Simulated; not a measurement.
# RbP2Ir: a trial structure relaxed, part 2 of 2

Where does RbP2Ir go from the start given, LiVS2 type (P-3m1, No. 164)?

DFT PBE, scalar-relativistic, plane waves, PAW. The steps go on from the part before.

### 4 Full relaxation

File input.yaml:

```yaml
crystal:
  lattice:
    - [3.9688268174, 0.0, 0.0]
    - [-1.9844134087, 3.4371048471, 0.0]
    - [0.0, 0.0, 6.9605365809]
  atoms:
    - { symbol: Rb, position: [0.0, 0.0, 0.0] }
    - { symbol: P, position: [0.3333333333, 0.6666666667, 0.3874583004] }
    - { symbol: P, position: [0.6666666667, 0.3333333333, 0.6125416996] }
    - { symbol: Ir, position: [0.0, 0.0, 0.5] }
basis:
  ecutwfc: 420
kpoints:
  mp_grid: { grid: [12, 12, 8] }
hamiltonian:
  xc: pbe
scf:
  occupations: { method: gaussian, width: 0.1 }
output:
  forces: true
  stress: true
  eigenvalues: true
relax:
  adjacent_minimum: "off"
  f_tol: 0.01
  max_steps: 80
  cell: { stress_tol: 0.05 }
```

On the command line:

```bash
dft run input.yaml --threads 1 --pin off --max-ram 2560MiB --backend cpu --events-out ev --progress --plain --runs-dir out
```

Log:

```text
Warning: RAYON_NUM_THREADS=1 ignored (pool sized by the plan → 1); use --threads N
Engine: dft, aarch64-unknown-linux-gnu
Pseudopotentials: kind: paw
Pseudopotential: Rb, paw, valence charge 9, recommended cutoff 420 eV (normal), Rb.paw
Pseudopotential: P, paw, valence charge 5, recommended cutoff 420 eV (normal), P.paw
Pseudopotential: Ir, paw, valence charge 17, recommended cutoff 420 eV (normal), Ir.paw
Functional definition: PBE
  parameter kappa = 0.804
  parameter beta = 0.06672455060314922
  exchange = pbe_x(kappa = kappa, mu = beta*pi^2/3)
  correlation = pbe_c(beta = beta)
Crystal: 4 atoms, lattice volume = 94.951 Å³
Basis set: ecut = 420 eV, 1883 PW (Γ), exchange–correlation on 54×54×96 points (8 copies of the dense FFT grid, shifted against one another)
Bands: 22, of which v1, the nominal top of the filled ones, is band 18 counted from 1 (17 counted from 0)
Symmetry: 12 space group operations
Space group: P-3m1 (ITA 164), of the structure as read, at distance tolerance 4.6e-5 Å
k-points: 131 of 1152
Non-local potential: Rb, projectors of the file, l = 0: 3, l = 1: 2, l = 2: 2
Non-local potential: P, projectors of the file, l = 0: 2, l = 1: 2, l = 2: 2
Non-local potential: Ir, projectors of the file, l = 0: 3, l = 1: 2, l = 2: 2, l = 3: 1
PAW form: soft (Blöchl's): semilocal exchange-correlation on the pseudo side does not see the compensation charge
PAW one-centre angular grid: Rb, 110 points (default); XC on 64 Gauss nodes
PAW one-centre angular grid: P, 110 points (default); XC on 64 Gauss nodes
PAW one-centre angular grid: Ir, 590 points (default); XC on 64 Gauss nodes
Initial density: superposition of atomic densities (neutral atoms: chi_scale 0, normalization atom), corrected by the library's trained network
Initial wavefunctions: pseudopotential atomic-orbital guess
Functional: x = pbe(κ = 0.804, μ = 0.2195149727645171), c = pbe(β = 0.06672455060314922)
SCF iter   1: F=—  HF=-16715.236116 eV  |F-HF|=—  |Δ(HF+E_count)|=         —  Δρ=5.66e-3  dr2=5.71e-2  ethr=1.77e-3  ⟨swp⟩=6.9  Hψ=14975  notcnv=0
preconditioner: auto → LDOS  [metal: Δε(μ)=0.040 eV  Ē_g=8.693 eV  σ=0.100 eV  W_gap=0.22  n_scr=22 (ndim 8)  ℏωp=19.4 eV  f_vac=0.058  D(μ)=1.73/eV (n_scr^D=4)  β→1.0]
SCF iter   2: F=—  HF=-16715.230711 eV  |F-HF|=—  |Δ(HF+E_count)|=   5.40e-3  Δρ=3.49e-3  dr2=1.86e-2  ethr=1.59e-4  ⟨swp⟩=2.1  Hψ=5305  notcnv=0
SCF iter   3: F=—  HF=-16715.228037 eV  |F-HF|=—  |Δ(HF+E_count)|=   2.67e-3  Δρ=9.01e-4  dr2=1.21e-3  ethr=5.17e-5  ⟨swp⟩=2.0  Hψ=3854  notcnv=0
SCF iter   4: F=—  HF=-16715.227963 eV  |F-HF|=—  |Δ(HF+E_count)|=   7.41e-5  Δρ=1.66e-4  dr2=5.29e-5  ethr=3.37e-6  ⟨swp⟩=2.2  Hψ=4137  notcnv=0
SCF iter   5: F=—  HF=-16715.227946 eV  |F-HF|=—  |Δ(HF+E_count)|=   1.77e-5  Δρ=6.01e-5  dr2=3.86e-6  ethr=1.47e-7  ⟨swp⟩=2.4  Hψ=4937  notcnv=0
SCF iter   6: F=—  HF=-16715.227947 eV  |F-HF|=—  |Δ(HF+E_count)|=   1.46e-6  Δρ=1.41e-5  dr2=2.65e-7  ethr=1.07e-8  ⟨swp⟩=2.1  Hψ=4384  notcnv=0
SCF iter   7: F=-16715.227947 eV  HF=-16715.227947 eV  |F-HF|=9.03e-9  |Δ(HF+E_count)|=   1.56e-7  Δρ=3.36e-6  dr2=1.17e-8  ethr=2.78e-10  ⟨swp⟩=7.9  Hψ=15105  notcnv=0
SCF 1 converged in 7 iterations: F = -16715.227947 eV  dr2 = 1.17e-8
relax step   1: F+E_penalty+E_count = -16715.22794720 eV  Δ(F+E_penalty+E_count) = +0.000e0 eV  max|allowed force component| = 4.632e-4 eV/Å  Δτ_max = 0.0000 Å  P = +0.053 GPa  Ω = 94.951 Å³  (7 SCF iters, dr2 threshold 1.00e-7 eV, accepted)
Crystal: 4 atoms, lattice volume = 94.858 Å³
Initial density: handed on by an earlier stage of this run
Initial wavefunctions: those handed on with the density
iter 1 solved again at ethr=4.91e-7 eV; its pass at ethr=3.10e-3 eV (dr2=1.77e-4 eV) is discarded
SCF iter   1: F=—  HF=-16715.229332 eV  |F-HF|=—  |Δ(HF+E_count)|=         —  Δρ=3.88e-4  dr2=1.55e-4  ethr=4.91e-7  ⟨swp⟩=3.0  Hψ=18575  notcnv=0
preconditioner: auto → LDOS  [metal: Δε(μ)=0.013 eV  Ē_g=8.673 eV  σ=0.100 eV  W_gap=0.07  n_scr=22 (ndim 8)  ℏωp=19.4 eV  f_vac=0.057  D(μ)=1.75/eV (n_scr^D=10)  β→1.0]
SCF iter   2: F=—  HF=-16715.229306 eV  |F-HF|=—  |Δ(HF+E_count)|=   2.56e-5  Δρ=1.02e-4  dr2=7.40e-6  ethr=4.31e-7  ⟨swp⟩=2.7  Hψ=4832  notcnv=0
SCF iter   3: F=—  HF=-16715.229306 eV  |F-HF|=—  |Δ(HF+E_count)|=   9.16e-7  Δρ=4.20e-5  dr2=2.06e-6  ethr=1.11e-9  ⟨swp⟩=10.1  Hψ=16597  notcnv=0
SCF iter   4: F=-16715.229305 eV  HF=-16715.229305 eV  |F-HF|=5.65e-8  |Δ(HF+E_count)|=   4.09e-7  Δρ=1.09e-5  dr2=9.73e-8  ethr=1.11e-9  ⟨swp⟩=3.0  Hψ=11983  notcnv=0
SCF 2 converged in 4 iterations: F = -16715.229305 eV  dr2 = 9.73e-8
relax step   2: F+E_penalty+E_count = -16715.22930510 eV  Δ(F+E_penalty+E_count) = -1.358e-3 eV  max|allowed force component| = 2.486e-2 eV/Å  Δτ_max = 0.0022 Å  P = -0.015 GPa  Ω = 94.858 Å³  energy of the carried Pulay correction = -1.272e-6 eV  (4 SCF iters, dr2 threshold 4.00e-7 eV, accepted)
Crystal: 4 atoms, lattice volume = 94.824 Å³
Basis set: ecut = 420 eV, 1859 PW (Γ), exchange–correlation on 54×54×96 points (8 copies of the dense FFT grid, shifted against one another)
iter 1 solved again at ethr=2.81e-6 eV; its pass at ethr=3.10e-3 eV (dr2=1.01e-3 eV) is discarded
SCF iter   1: F=—  HF=-16715.230135 eV  |F-HF|=—  |Δ(HF+E_count)|=         —  Δρ=1.06e-3  dr2=1.12e-3  ethr=2.81e-6  ⟨swp⟩=2.0  Hψ=18900  notcnv=0
preconditioner: auto → LDOS  [metal: Δε(μ)=0.009 eV  Ē_g=8.689 eV  σ=0.100 eV  W_gap=0.05  n_scr=22 (ndim 8)  ℏωp=19.4 eV  f_vac=0.060  D(μ)=1.48/eV (n_scr^D=2)  β→1.0]
SCF iter   2: F=—  HF=-16715.229968 eV  |F-HF|=—  |Δ(HF+E_count)|=   1.66e-4  Δρ=3.89e-4  dr2=1.84e-4  ethr=2.81e-6  ⟨swp⟩=2.0  Hψ=3854  notcnv=0
SCF iter   3: F=—  HF=-16715.229949 eV  |F-HF|=—  |Δ(HF+E_count)|=   1.97e-5  Δρ=1.71e-4  dr2=4.37e-5  ethr=5.12e-7  ⟨swp⟩=2.1  Hψ=4019  notcnv=0
SCF iter   4: F=—  HF=-16715.229928 eV  |F-HF|=—  |Δ(HF+E_count)|=   2.11e-5  Δρ=3.15e-5  dr2=1.62e-6  ethr=1.21e-7  ⟨swp⟩=2.1  Hψ=3656  notcnv=0
SCF iter   5: F=-16715.229927 eV  HF=-16715.229927 eV  |F-HF|=2.14e-8  |Δ(HF+E_count)|=   1.76e-7  Δρ=6.21e-6  dr2=4.92e-8  ethr=2.86e-10  ⟨swp⟩=6.0  Hψ=15838  notcnv=0
SCF 3 converged in 5 iterations: F = -16715.229927 eV  dr2 = 4.92e-8
relax step   3: F+E_penalty+E_count = -16715.22992746 eV  Δ(F+E_penalty+E_count) = -6.224e-4 eV  max|allowed force component| = 1.225e-2 eV/Å  Δτ_max = 0.0134 Å  P = +0.083 GPa  Ω = 94.824 Å³  energy of the carried Pulay correction = -1.622e-5 eV  (5 SCF iters, dr2 threshold 1.03e-7 eV, accepted)
Crystal: 4 atoms, lattice volume = 94.930 Å³
iter 1 solved again at ethr=6.79e-8 eV; its pass at ethr=3.10e-3 eV (dr2=2.45e-5 eV) is discarded
SCF iter   1: F=—  HF=-16715.229995 eV  |F-HF|=—  |Δ(HF+E_count)|=         —  Δρ=2.01e-4  dr2=2.09e-5  ethr=6.79e-8  ⟨swp⟩=3.0  Hψ=17820  notcnv=0
preconditioner: auto → LDOS  [metal: Δε(μ)=0.004 eV  Ē_g=8.679 eV  σ=0.100 eV  W_gap=0.02  n_scr=22 (ndim 8)  ℏωp=19.4 eV  f_vac=0.061  D(μ)=1.53/eV (n_scr^D=2)  β→1.0]
SCF iter   2: F=—  HF=-16715.229989 eV  |F-HF|=—  |Δ(HF+E_count)|=   6.48e-6  Δρ=4.50e-5  dr2=1.55e-6  ethr=5.80e-8  ⟨swp⟩=2.9  Hψ=5278  notcnv=0
SCF iter   3: F=—  HF=-16715.229988 eV  |F-HF|=—  |Δ(HF+E_count)|=   4.00e-7  Δρ=1.62e-5  dr2=3.68e-7  ethr=4.31e-9  ⟨swp⟩=2.0  Hψ=5235  notcnv=0
SCF iter   4: F=-16715.229988 eV  HF=-16715.229988 eV  |F-HF|=2.62e-9  |Δ(HF+E_count)|=   1.00e-7  Δρ=2.77e-6  dr2=7.57e-9  ethr=9.71e-11  ⟨swp⟩=5.4  Hψ=14852  notcnv=0
SCF 4 converged in 4 iterations: F = -16715.229988 eV  dr2 = 7.57e-9
relax step   4: F+E_penalty+E_count = -16715.22998830 eV  Δ(F+E_penalty+E_count) = -6.083e-5 eV  max|allowed force component| = 3.122e-3 eV/Å  Δτ_max = 0.0027 Å  P = -0.019 GPa  Ω = 94.930 Å³  energy of the carried Pulay correction = -2.699e-5 eV  (4 SCF iters, dr2 threshold 3.50e-8 eV, accepted)
Initial wavefunctions: pseudopotential atomic-orbital guess (no wavefunctions were taken with the density)
iter 1 solved again at ethr=9.63e-8 eV; its pass at ethr=3.10e-3 eV (dr2=3.47e-5 eV) is discarded
SCF iter   1: F=—  HF=-16715.229969 eV  |F-HF|=—  |Δ(HF+E_count)|=         —  Δρ=4.51e-5  dr2=7.07e-8  ethr=9.63e-8  ⟨swp⟩=5.6  Hψ=25780  notcnv=0
preconditioner: auto → LDOS  [metal: Δε(μ)=0.004 eV  Ē_g=8.680 eV  σ=0.100 eV  W_gap=0.02  n_scr=22 (ndim 8)  ℏωp=19.4 eV  f_vac=0.061  D(μ)=1.53/eV (n_scr^D=2)  β→1.0]
SCF iter   2: F=—  HF=-16715.230018 eV  |F-HF|=—  |Δ(HF+E_count)|=   4.95e-5  Δρ=4.17e-6  dr2=1.58e-8  ethr=1.96e-10  ⟨swp⟩=3.1  Hψ=6386  notcnv=0
SCF iter   3: F=—  HF=-16715.230018 eV  |F-HF|=—  |Δ(HF+E_count)|=   1.30e-8  Δρ=1.56e-6  dr2=2.61e-9  ethr=4.38e-11  ⟨swp⟩=2.0  Hψ=4895  notcnv=0
SCF iter   4: F=—  HF=-16715.230018 eV  |F-HF|=—  |Δ(HF+E_count)|=   1.02e-8  Δρ=4.79e-7  dr2=2.63e-10  ethr=7.25e-12  ⟨swp⟩=2.3  Hψ=4489  notcnv=0
SCF iter   5: F=-16715.230018 eV  HF=-16715.230018 eV  |F-HF|=1.09e-10  |Δ(HF+E_count)|=  1.31e-10  Δρ=1.02e-7  dr2=1.58e-11  ethr=1.00e-12  ⟨swp⟩=6.0  Hψ=15486  notcnv=0
SCF 5 converged in 5 iterations: F = -16715.230018 eV  dr2 = 1.58e-11
relax step   5: F+E_penalty+E_count = -16715.23001824 eV  Δ(F+E_penalty+E_count) = -2.994e-5 eV  max|allowed force component| = 3.183e-3 eV/Å  Δτ_max = 0.0000 Å  P = -0.019 GPa  Ω = 94.930 Å³  stress off target by 2.18e-2 GPa  SCF on the basis re-selected at this cell (its energy is not comparable with the rows above)  (5 SCF iters)
basis re-selected at this cell: Δ(F+E_penalty+E_count) = -2.994e-5 eV, ΔP = -0.000 GPa vs the last step (what re-selecting the basis moved, of the pressure what is left beyond the Pulay correction that the steps carried, after the strain that the cell walked since its last selection, with what the two solves' SCF thresholds leave and, on support functions, any second-order correction that the steps lacked; it is no measure of the basis error at this ecutwfc). This SCF's stress stands 2.18e-2 GPa from its target on what of the cell is left free (relax.cell.stress_tol is 5.00e-2 GPa) and its largest allowed force component is 3.18e-3 eV/Å (relax.f_tol is 1.00e-2 eV/Å): within both
SCF converged after 5 iterations
Free energy (F): -16715.230018 eV
Harris-Foulkes:  -16715.230018 eV  (|F-HF|=1.09e-10)
Internal energy: -16715.222382 eV  (E = F + TS)
E sigma→0 (E₀):  -16715.226200 eV
Entropy (-TS):   -0.007636 eV (-1.909 meV/atom)
Fermi energy:    9.068219 eV
--- Per-component energies (eV) ---
  E_band       = -368.118325
  E_kinetic    = 958.191753
  E_local      = -3554.617846  (includes V_loc(G=0)·N_el)
  E_nonlocal   = 312.405621
  E_hartree    = 1379.937542
  E_xc         = -522.482507
  E_vxc        = -559.851963  (∫ρ·V_xc dr)
  E_paw        = -12980.067436  (= ΣΔE_a)
  E_vpaw       = -284.121253  (= ΣTr[D̂ρ^β])
  E_aug_tail   = 0.000073  (compensation charges beyond the density's cutoff)
  E_ewald      = -2308.589583
  E_smearing   = -0.007636  (= −TS)
  E_closure    = 0.000000  (closes the sum)
  Σ components = -16715.230018   (vs F -16715.230018, Δ=0.00e0)
--- Forces (eV/Å), atoms counted from 1 ---
  atom   1  Rb     0.00000000     0.00000000     0.00000000
  atom   2  P     -0.00000000     0.00000000     0.00318293
  atom   3  P      0.00000000    -0.00000000    -0.00318293
  atom   4  Ir     0.00000000    -0.00000000     0.00000000
  max |Σ_I F_I| component: 3.42e-30 eV/Å
--- Stress (GPa, compression-positive) ---
       -0.021787       0.000000      -0.000000
       -0.000000      -0.021787       0.000000
       -0.000000       0.000000      -0.012852
  P = ⅓ Tr σ = -0.0188 GPa (-0.188 kbar)
--- Band table (eV; the first three rows and the last of 131) ---
  k-point 0: bands = ["-82.7488", "-39.8150", "-39.8150", "-39.3843", "-18.7145", "-4.2743", "-2.8880", "-2.6263", "-2.6263", "0.9969", "3.0085", "3.0085", "5.0117", "6.7702", "6.7702", "8.2924", "8.7330", "9.2407", "9.2407", "11.5008", "12.8482", "12.8482"]
  k-point 1: bands = ["-82.7488", "-39.8150", "-39.8150", "-39.3843", "-18.7145", "-4.2945", "-2.8495", "-2.6264", "-2.6264", "0.9447", "3.0092", "3.0092", "5.0984", "6.7739", "6.7739", "8.1825", "8.8439", "9.2274", "9.2274", "11.3796", "12.8827", "12.8827"]
  k-point 2: bands = ["-82.7488", "-39.8150", "-39.8150", "-39.3843", "-18.7143", "-4.3401", "-2.7582", "-2.6267", "-2.6267", "0.8215", "3.0109", "3.0109", "5.3165", "6.7828", "6.7828", "7.9664", "9.0700", "9.1957", "9.1957", "11.0829", "12.9733", "12.9733"]
  k-point 130: bands = ["-82.7488", "-39.8212", "-39.8212", "-39.3834", "-18.6483", "-3.1000", "-3.1000", "-2.6748", "-1.4983", "-1.4983", "2.6393", "4.2954", "4.2954", "6.1885", "6.1885", "7.2657", "8.2276", "8.6819", "8.6819", "11.7442", "11.7442", "13.5705"]
--- Relaxed structure (4 steps of the walk, 4 accepted, 1 SCFs on fresh bases) ---
  F+E_penalty+E_count = -16715.23001824 eV   max|allowed force component| = 3.183e-3 eV/Å   (the final SCF, on the basis selected at the relaxed cell)
  cell:  # Å, volume = 94.9304 Å³
    - [3.987147719921145, 0.0, 0.0]
    - [-1.9935738599605726, 3.4529712140929134, 1.3929599051858564e-32]
    - [0.0, 2.820905618857919e-32, 6.8952515776248235]
  atoms:
    - { symbol: Rb, position: [9.866921378964397e-35, 3.3561728283674987e-35, -8.236092143148846e-84] }
    - { symbol: P, position: [0.33333333333333337, 0.6666666666666669, 0.3893110679727743] }
    - { symbol: P, position: [0.6666666666666667, 0.33333333333333337, 0.6106889320272257] }
    - { symbol: Ir, position: [1.0563149406315631e-34, 3.939855059387929e-35, 0.5] }
```

Wall time 74 s (1 thread of Arm Neoverse V1, shared host); peak memory 0.52 GiB.

Relaxation path:

| step | E - E(step 1) (eV/cell) | largest force component (eV/Å) | pressure (GPa) | volume (Å³) |
| --- | --- | --- | --- | --- |
| 1 | 0.0000 | 0.0005 | 0.05 | 94.95 |
| 2 | -0.0014 | 0.0249 | -0.01 | 94.86 |
| 3 | -0.0020 | 0.0123 | 0.08 | 94.82 |
| 4 | -0.0020 | 0.0031 | -0.02 | 94.93 |
| 5 | -0.0021 | 0.0032 | -0.02 | 94.93 |

Step 1 is the start. Step 5 repeats the geometry before it on a plane-wave basis chosen anew for that cell, so its energy need not be comparable with the rows above.

|  | before | after | change |
| --- | --- | --- | --- |
| a (Å) | 3.969 | 3.987 | +0.5 % |
| b (Å) | 3.969 | 3.987 | +0.5 % |
| c (Å) | 6.961 | 6.895 | -0.9 % |
| volume (Å³/atom) | 23.74 | 23.73 | 0.0 % |
| shortest distance (Å) | 2.422 | 2.425 | +0.1 % |
| space group (0.01 Å) | P-3m1 | P-3m1 | same |

The run keeps the 12 symmetry operations of the start, so it could not have lowered the symmetry.

### 5 Results

The summary covers parts 1 to 2. Changes of volume or cell count from the first structure of part 1.

Formation energies count from the elements, computed with the same settings in runs not shown here.

| quantity | value |
| --- | --- |
| cell | a = 3.987 Å, b = 3.987 Å, c = 6.895 Å, α = 90.00°, β = 90.00°, γ = 120.00° |
| space group | P-3m1 (No. 164) |
| volume | 23.73 Å³/atom |
| gap on the mesh | none (metal) |
| formation energy from the elements | -0.304 eV/atom |

In words: The space group stayed P-3m1, and from the first guess the volume went from 19.22 to 23.73 Å³/atom. With -0.30 eV/atom it lies under the elements, which doesn't yet make it stable against other compounds of them. Spin-orbit coupling is left out for Ir.
